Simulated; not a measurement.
# MoSe2/WS2: the cell at several levels of theory

Cell and atoms of a MoSe2/WS2 bilayer, stacking AA' are relaxed in turn with PBE-D3(BJ), r2SCAN+rVV10 and PBE-D4. This is a trial cell built on a prototype, not taken from a measured structure, and it needn't be the compound's ground state.

Program: an electronic-structure code. PAW datasets, plane waves, zero pressure. No spin polarisation and no zero-point or thermal motion; the cell was built from a prototype and may be hypothetical.

## (1) The cell

The sheet's in-plane cell has a = 3.639 Å, b = 3.639 Å (γ = 120.0°), and its outermost atoms lie 10.18 Å apart along the normal. Mo has 6 Se at 2.75 Å; Se has 3 Mo at 2.75 Å; W has 6 S at 2.75 Å; S has 3 W at 2.75 Å.

Structure file:

```
CELL_PARAMETERS angstrom
3.63852 0.00000 0.00000
-1.81926 3.15105 0.00000
0.00000 0.00000 28.00000
ATOMIC_POSITIONS crystal
Mo 0.33333 0.66667 0.38174
Se 0.66667 0.33333 0.44518
Se 0.66667 0.33333 0.31830
W 0.66667 0.33333 0.61826
S 0.33333 0.66667 0.68170
S 0.33333 0.66667 0.55482
```
Two periodic directions, a and b.

## (2) Relaxation with PBE-D3(BJ)

File input.yaml:

```yaml
crystal:
  lattice:
    - [3.638522695, 0.0, 0.0]
    - [-1.8192613475, 3.1510530861, 0.0]
    - [0.0, 0.0, 28.0]
  atoms:
    - { symbol: Mo, position: [0.3333333333, 0.6666666667, 0.3817397618] }
    - { symbol: Se, position: [0.6666666667, 0.3333333333, 0.4451785714] }
    - { symbol: Se, position: [0.6666666667, 0.3333333333, 0.3183009521] }
    - { symbol: W, position: [0.6666666667, 0.3333333333, 0.6182602382] }
    - { symbol: S, position: [0.3333333333, 0.6666666667, 0.6816990479] }
    - { symbol: S, position: [0.3333333333, 0.6666666667, 0.5548214286] }
  periodic: [true, true, false]
kpoints:
  mp_grid: { grid: [12, 12, 1] }
hamiltonian:
  xc: pbe
  dispersion: d3bj
scf:
  occupations: { method: fermi_dirac, width: 0.02 }
relax:
  f_tol: 0.005
  cell: {}
```

Command:

```
> dft run input.yaml --threads 4 --pin off --max-ram 5529MiB --backend cpu --events-out ev --progress --plain --runs-dir out
```

Output:

```text
Warning: crystal.periodic: the lattice vector that does not repeat stood 0.000° off the slab's normal, 28.000 Å along it as the deck builds it. The run solves the slab on a vector along the normal, 44.150 Å long, with every atom where it was (on the deck's vector they left 17.82 Å outside them, and the widest stretch free of ions among them is 3.07 Å). A fractional position that the run reports is one of the run's cell, which starts as this one, and not of the deck's: it goes into a deck with that cell's vectors. The slab on that cell runs as it stands in a deck that lists each atom with its symbol and moment, types crystal.periodic and leaves out crystal.checkpoint, crystal.saddle_side, crystal.structure_sha256, crystal.space_group, crystal.setting, crystal.reduce_to_primitive, crystal.supercell, crystal.defects and each atom's wyckoff. Where those keys changed the vectors of the plane, lay the indices of each lattice_plane and lattice_line anew on these rows. Along the normal they count this vector already. An outside_sphere can name other atoms there (type this run's as sites). In the order of the run's atom list the slab is: crystal.lattice: [[3.638522695, 0.0, 0.0], [-1.8192613475, 3.1510530861, 0.0], [0.0, -0.0, 44.15029336480001]]; position: [0.3333333332999999, 0.6666666667, 0.24209835350543474]; position: [0.6666666667, 0.3333333333, 0.28233107980066224]; position: [0.6666666667, 0.3333333333, 0.2018656271467874]; position: [0.6666666667, 0.3333333333, 0.39209901792865287]; position: [0.3333333332999999, 0.6666666667, 0.43233174428730015]; position: [0.3333333332999999, 0.6666666667, 0.35186629163342537];
Warning: RAYON_NUM_THREADS=4 ignored (pool sized by the plan → 4); use --threads N
crystal.periodic: the lattice vector that does not repeat stood 0.000° off the slab's normal, 28.000 Å along it as the deck builds it. The run solves the slab on a vector along the normal, 44.150 Å long, with every atom where it was (on the deck's vector they left 17.82 Å outside them, and the widest stretch free of ions among them is 3.07 Å). A fractional position that the run reports is one of the run's cell, which starts as this one, and not of the deck's: it goes into a deck with that cell's vectors. The slab on that cell runs as it stands in a deck that lists each atom with its symbol and moment, types crystal.periodic and leaves out crystal.checkpoint, crystal.saddle_side, crystal.structure_sha256, crystal.space_group, crystal.setting, crystal.reduce_to_primitive, crystal.supercell, crystal.defects and each atom's wyckoff. Where those keys changed the vectors of the plane, lay the indices of each lattice_plane and lattice_line anew on these rows. Along the normal they count this vector already. An outside_sphere can name other atoms there (type this run's as sites). In the order of the run's atom list the slab is: crystal.lattice: [[3.638522695, 0.0, 0.0], [-1.8192613475, 3.1510530861, 0.0], [0.0, -0.0, 44.15029336480001]]; position: [0.3333333332999999, 0.6666666667, 0.24209835350543474]; position: [0.6666666667, 0.3333333333, 0.28233107980066224]; position: [0.6666666667, 0.3333333333, 0.2018656271467874]; position: [0.6666666667, 0.3333333333, 0.39209901792865287]; position: [0.3333333332999999, 0.6666666667, 0.43233174428730015]; position: [0.3333333332999999, 0.6666666667, 0.35186629163342537];
Engine: dft, aarch64-unknown-linux-gnu
Pseudopotentials: kind: paw
Pseudopotential: Mo, paw, valence charge 14, recommended cutoff 420 eV (normal), Mo.paw
Pseudopotential: Se, paw, valence charge 16, recommended cutoff 420 eV (normal), Se.paw
Pseudopotential: W, paw, valence charge 14, recommended cutoff 420 eV (normal), W.paw
Pseudopotential: S, paw, valence charge 6, recommended cutoff 420 eV (normal), S.paw
Functional definition: PBE
  parameter kappa = 0.804
  parameter beta = 0.06672455060314922
  exchange = pbe_x(kappa = kappa, mu = beta*pi^2/3)
  correlation = pbe_c(beta = beta)
Crystal: 6 atoms, lattice volume = 506.191 Å³
Basis set: ecut = 420 eV, 9735 PW (Γ), exchange–correlation on 50×50×600 points (8 copies of the dense FFT grid, shifted against one another)
Bands: 44, of which v1, the nominal top of the filled ones, is band 36 counted from 1 (35 counted from 0)
Symmetry: 6 space group operations
Space group: P3m1 (ITA 156), of the structure as read, at distance tolerance 8.0e-5 Å
k-points: 19 of 144 (time reversal used)
Non-local potential: Mo, projectors of the file, l = 0: 3, l = 1: 2, l = 2: 2, l = 3: 1
Non-local potential: Se, projectors of the file, l = 0: 2, l = 1: 2, l = 2: 3, l = 3: 1
Non-local potential: W, projectors of the file, l = 0: 3, l = 1: 2, l = 2: 2, l = 3: 1
Non-local potential: S, projectors of the file, l = 0: 2, l = 1: 2, l = 2: 2
PAW form: soft (Blöchl's): semilocal exchange-correlation on the pseudo side does not see the compensation charge
PAW one-centre angular grid: Mo, 590 points (default); XC on 64 Gauss nodes
PAW one-centre angular grid: Se, 590 points (default); XC on 64 Gauss nodes
PAW one-centre angular grid: W, 590 points (default); XC on 64 Gauss nodes
PAW one-centre angular grid: S, 110 points (default); XC on 64 Gauss nodes
Initial density: superposition of atomic densities (neutral atoms: chi_scale 0, normalization atom), corrected by the library's trained network
Initial wavefunctions: pseudopotential atomic-orbital guess
Functional: x = pbe(κ = 0.804, μ = 0.2195149727645171), c = pbe(β = 0.06672455060314922)
SCF iter   1: F=—  HF=-28085.475110 eV  |F-HF|=—  |Δ(HF+E_count)|=         —  Δρ=3.12e-3  dr2=1.17e-1  ethr=1.77e-3  ⟨swp⟩=14.3  Hψ=4999  notcnv=0
preconditioner: auto → Resta (q_TF=auto, 1.971 Å⁻¹)  ε∞=3.5  [insulator: Δε(μ)=0.507 eV  Ē_g=6.321 eV  σ=0.020 eV  W_gap=1.00  n_scr=26 (ndim 8)  ℏωp=9.9 eV  f_vac=0.691  D(μ)=0.00/eV (n_scr^D=0)  ε∞_Penn≈3.5  vacuum switching on, ρ_ref=2.9e-3 e/Å³]
SCF iter   2: F=—  HF=-28085.489365 eV  |F-HF|=—  |Δ(HF+E_count)|=   1.43e-2  Δρ=3.00e-3  dr2=1.44e-1  ethr=1.63e-4  ⟨swp⟩=3.7  Hψ=1665  notcnv=0  defer=41
SCF iter   3: F=—  HF=-28085.476304 eV  |F-HF|=—  |Δ(HF+E_count)|=   1.31e-2  Δρ=9.82e-4  dr2=3.70e-3  ethr=1.63e-4  ⟨swp⟩=2.2  Hψ=1192  notcnv=0  defer=41
SCF iter   4: F=—  HF=-28085.479023 eV  |F-HF|=—  |Δ(HF+E_count)|=   2.72e-3  Δρ=4.73e-4  dr2=3.13e-3  ethr=5.14e-6  ⟨swp⟩=3.0  Hψ=1794  notcnv=0  defer=41
SCF iter   5: F=—  HF=-28085.478796 eV  |F-HF|=—  |Δ(HF+E_count)|=   2.27e-4  Δρ=1.61e-4  dr2=2.47e-4  ethr=4.35e-6  ⟨swp⟩=2.6  Hψ=1124  notcnv=0  defer=41
SCF iter   6: F=—  HF=-28085.478787 eV  |F-HF|=—  |Δ(HF+E_count)|=   9.05e-6  Δρ=4.36e-5  dr2=1.74e-5  ethr=3.44e-7  ⟨swp⟩=3.1  Hψ=1299  notcnv=0  defer=41
SCF iter   7: F=—  HF=-28085.478768 eV  |F-HF|=—  |Δ(HF+E_count)|=   1.94e-5  Δρ=2.38e-5  dr2=1.77e-5  ethr=2.42e-8  ⟨swp⟩=3.0  Hψ=1553  notcnv=0  defer=41
SCF iter   8: F=—  HF=-28085.478766 eV  |F-HF|=—  |Δ(HF+E_count)|=   1.19e-6  Δρ=1.17e-5  dr2=1.63e-6  ethr=2.42e-8  ⟨swp⟩=2.4  Hψ=1002  notcnv=0  defer=41
SCF iter   9: F=—  HF=-28085.478767 eV  |F-HF|=—  |Δ(HF+E_count)|=   1.18e-7  Δρ=4.40e-6  dr2=2.83e-7  ethr=2.26e-9  ⟨swp⟩=3.0  Hψ=1355  notcnv=0  defer=41
SCF iter  10: F=—  HF=-28085.478767 eV  |F-HF|=—  |Δ(HF+E_count)|=   1.74e-7  Δρ=3.45e-6  dr2=3.91e-7  ethr=1.39e-10  ⟨swp⟩=6.5  Hψ=3396  notcnv=0
SCF iter  11: F=-28085.478767 eV  HF=-28085.478767 eV  |F-HF|=2.82e-8  |Δ(HF+E_count)|=   5.50e-9  Δρ=1.94e-6  dr2=4.60e-8  ethr=1.39e-10  ⟨swp⟩=4.2  Hψ=3133  notcnv=0
WARN: dispersion: an atom stands within reach of a switch of its C6 between two reference coordination numbers of its element: through that C6 alone, e_disp changes by 0.025 eV or more while the distances to its neighbours run over a stretch of 0.05 Å that contains this geometry (sites counted from 0 in the run's list of atoms or, in a supercell that it derives, in that cell's: here a list of 6) — site 0 (Mo): coordination number 6.562 (about 6.19 to 6.94 with every neighbour 0.05 Å farther or nearer), switch near 6.499 between the references 11.056 (weight 0.99) and 1.942 (weight 0.01), e_disp changing by some 0.15 eV. This is how the published method behaves, and the energy and the forces stay consistent. Where you compare this geometry's total energy with another's, compare their components.e_disp too, and, where the geometries are yours to choose, keep both on one side of the switch, which a site's coordination number tells: a relaxation that ends in reach of it can search the other side under relax.adjacent_minimum: search, except where no move that the cell, the constraints and the symmetry allow carries the atom there
SCF 1 converged in 11 iterations: F = -28085.478767 eV  dr2 = 4.60e-8
relax step   1: F+E_penalty+E_count = -28085.47876668 eV  Δ(F+E_penalty+E_count) = +0.000e0 eV  max|allowed force component| = 3.763e0 eV/Å  Δτ_max = 0.0000 Å  P = -29.799 N/m  Ω = 506.191 Å³  fix = [c, alpha, beta]  reactions: c -0.000 N/m  (11 SCF iters, dr2 threshold 1.00e-7 eV, accepted)
[... from here on, the SCF cycles and remarks between the steps are left out ...]
relax step   2: F+E_penalty+E_count = -28087.64700629 eV  Δ(F+E_penalty+E_count) = -2.168e0 eV  max|allowed force component| = 1.908e0 eV/Å  Δτ_max = 0.1950 Å  P = -27.049 N/m  Ω = 488.016 Å³  energy of the carried Pulay correction = +4.368e-4 eV  fix = [c, alpha, beta]  reactions: c -0.000 N/m  (11 SCF iters, dr2 threshold 6.00e-7 eV, accepted)
relax step   3: F+E_penalty+E_count = -28089.23434622 eV  Δ(F+E_penalty+E_count) = -1.587e0 eV  max|allowed force component| = 1.080e0 eV/Å  Δτ_max = 0.1454 Å  P = -12.432 N/m  Ω = 440.739 Å³  energy of the carried Pulay correction = +1.652e-3 eV  fix = [c, alpha, beta]  reactions: c -0.000 N/m  (11 SCF iters, dr2 threshold 6.00e-7 eV, accepted)
relax step   4: F+E_penalty+E_count = -28089.83512761 eV  Δ(F+E_penalty+E_count) = -6.008e-1 eV  max|allowed force component| = 2.124e-1 eV/Å  Δτ_max = 0.1377 Å  P = -0.335 N/m  Ω = 395.887 Å³  energy of the carried Pulay correction = +2.923e-3 eV  fix = [c, alpha, beta]  reactions: c -0.000 N/m  (10 SCF iters, dr2 threshold 6.00e-7 eV, accepted)
relax step   5: F+E_penalty+E_count = -28089.85124477 eV  Δ(F+E_penalty+E_count) = -1.612e-2 eV  max|allowed force component| = 1.272e-1 eV/Å  Δτ_max = 0.1947 Å  P = +0.020 N/m  Ω = 394.538 Å³  energy of the carried Pulay correction = +2.963e-3 eV  fix = [c, alpha, beta]  reactions: c +0.000 N/m  (10 SCF iters, dr2 threshold 6.00e-7 eV, accepted)
relax step   6: F+E_penalty+E_count = -28089.85337039 eV  Δ(F+E_penalty+E_count) = -2.126e-3 eV  max|allowed force component| = 4.092e-2 eV/Å  Δτ_max = 0.0702 Å  P = +0.038 N/m  Ω = 394.823 Å³  energy of the carried Pulay correction = +2.954e-3 eV  fix = [c, alpha, beta]  reactions: c +0.000 N/m  (10 SCF iters, dr2 threshold 6.00e-7 eV, accepted)
relax step   7: F+E_penalty+E_count = -28089.85400457 eV  Δ(F+E_penalty+E_count) = -6.342e-4 eV  max|allowed force component| = 1.688e-2 eV/Å  Δτ_max = 0.0228 Å  P = -0.013 N/m  Ω = 394.905 Å³  energy of the carried Pulay correction = +2.952e-3 eV  fix = [c, alpha, beta]  reactions: c -0.000 N/m  (10 SCF iters, dr2 threshold 1.05e-7 eV, accepted)
relax step   8: F+E_penalty+E_count = -28089.85403621 eV  Δ(F+E_penalty+E_count) = -3.164e-5 eV  max|allowed force component| = 1.755e-3 eV/Å  Δτ_max = 0.0031 Å  P = +0.008 N/m  Ω = 394.861 Å³  energy of the carried Pulay correction = +2.953e-3 eV  fix = [c, alpha, beta]  reactions: c +0.000 N/m  (7 SCF iters, dr2 threshold 1.78e-8 eV, accepted)
relax step   9: F+E_penalty+E_count = -28089.85115602 eV  Δ(F+E_penalty+E_count) = +2.880e-3 eV  max|allowed force component| = 2.234e-3 eV/Å  Δτ_max = 0.0000 Å  P = +0.004 N/m  Ω = 394.861 Å³  fix = [c, alpha, beta]  reactions: c +0.000 N/m  stress off target by 3.81e-3 N/m on what of the cell is left free  SCF on the basis re-selected at this cell (its energy is not comparable with the rows above)  (10 SCF iters)
basis re-selected at this cell: Δ(F+E_penalty+E_count) = +2.880e-3 eV, ΔP = -0.004 N/m vs the last step (what re-selecting the basis moved, of the pressure what is left beyond the Pulay correction that the steps carried, after the strain that the cell walked since its last selection, with what the two solves' SCF thresholds leave and, on support functions, any second-order correction that the steps lacked; it is no measure of the basis error at this ecutwfc). The dense FFT grid was sized anew with the basis: this SCF ran on 24×24×300 points, the steps before it on 25×25×300, so part of this shift can come from that change (see relax.cell in the input reference). This SCF's stress stands 3.81e-3 N/m from its target on what of the cell is left free (relax.cell.stress_2d_tol is 5.00e-2 N/m) and its largest allowed force component is 2.23e-3 eV/Å (relax.f_tol is 5.00e-3 eV/Å): within both
SCF converged after 10 iterations
Free energy (F): -28089.851156 eV
Harris-Foulkes:  -28089.851156 eV  (|F-HF|=5.82e-11)
Internal energy: -28089.851156 eV  (E = F + TS)
E sigma→0 (E₀):  -28089.851156 eV
Fermi energy:    -4.617870 eV
--- Per-component energies (eV) ---
  E_band       = -2233.176454
  E_kinetic    = 1346.633658
  E_local      = -388116.833083  (includes V_loc(G=0)·N_el)
  E_nonlocal   = -990.656473
  E_hartree    = 193105.667907
  E_xc         = -855.421876
  E_vxc        = -842.271975  (∫ρ·V_xc dr)
  E_paw        = -16787.159538  (= ΣΔE_a)
  E_vpaw       = 158.616079  (= ΣTr[D̂ρ^β])
  E_aug_tail   = -0.001210  (compensation charges beyond the density's cutoff)
  E_ewald      = 184210.265708
  E_disp       = -2.346247  (pairwise vdW)
  E_smearing   = -0.000000  (= −TS)
  E_closure    = 0.000000  (closes the sum)
  Σ components = -28089.851156   (vs F -28089.851156, Δ=0.00e0)
--- Forces (eV/Å), atoms counted from 1 ---
  atom   1  Mo    -0.00000000     0.00000000    -0.00018592
  atom   2  Se     0.00000000    -0.00000000     0.00223432
  atom   3  Se     0.00000000    -0.00000000    -0.00129783
  atom   4  W      0.00000000    -0.00000000    -0.00045578
  atom   5  S     -0.00000000     0.00000000     0.00000612
  atom   6  S     -0.00000000     0.00000000    -0.00029927
  max |Σ_I F_I| component: 1.64e-6 eV/Å
--- 2D stress c σ (N/m, compression-positive) ---
        0.003809      -0.000000       0.000000
       -0.000000       0.003809       0.000000
        0.000000       0.000000       0.000000
  P = ½ c Tr σ = 0.0038 N/m
--- Relaxed structure (8 steps of the walk, 8 accepted, 1 SCFs on fresh bases) ---
  F+E_penalty+E_count = -28089.85115602 eV   max|allowed force component| = 2.234e-3 eV/Å   (the final SCF, on the basis selected at the relaxed cell)
  cell:  # Å, volume = 394.8613 Å³
    - [3.2135878104971667, 0.0, -9.022581530671865e-80]
    - [-1.6067939052485833, 2.7830486811825588, 3.392883779132286e-80]
    - [-1.094811424525179e-78, -1.5670315666791884e-79, 44.15029336480001]
  atoms:
    - { symbol: Mo, position: [0.33333333333333326, 0.6666666666666666, 0.24639805651105465] }
    - { symbol: Se, position: [0.6666666666666666, 0.3333333333333333, 0.28485952619395905] }
    - { symbol: Se, position: [0.6666666666666666, 0.3333333333333333, 0.20791289546329014] }
    - { symbol: W, position: [0.6666666666666666, 0.3333333333333333, 0.3877992960897209] }
    - { symbol: S, position: [0.33333333333333326, 0.6666666666666666, 0.42305386598366196] }
    - { symbol: S, position: [0.33333333333333326, 0.6666666666666666, 0.3525684740605762] }
```

Wall time 1.9 min (4 threads of Arm Neoverse V1, shared host); peak memory 1.1 GiB.

Step by step:

```
step  energy change (meV/atom)  largest force (eV/Å)  area (Å²/atom)
   1                       0.0                3.7630           1.911
   2                    -361.4                1.9076           1.842
   3                    -625.9                1.0804           1.664
   4                    -726.1                0.2124           1.494
   5                    -728.7                0.1272           1.489
   6                    -729.1                0.0409           1.490
   7                    -729.2                0.0169           1.491
   8                    -729.2                0.0018           1.491
   9                    -728.7                0.0022           1.491
```

The table lists every geometry solved, with passes on a fresh basis, whose energies don't compare exactly with the rows above.

|  | before | after | change |
| --- | --- | --- | --- |
| a (Å) | 3.639 | 3.214 | -11.68 % |
| area (Å²/atom) | 1.911 | 1.491 | -21.99 % |
| shortest distance (Å) | 2.751 | 2.421 | -11.99 % |
| thickness (Å) | 10.175 | 9.499 | -0.677 Å |

(Continued in part 2 of 2.)
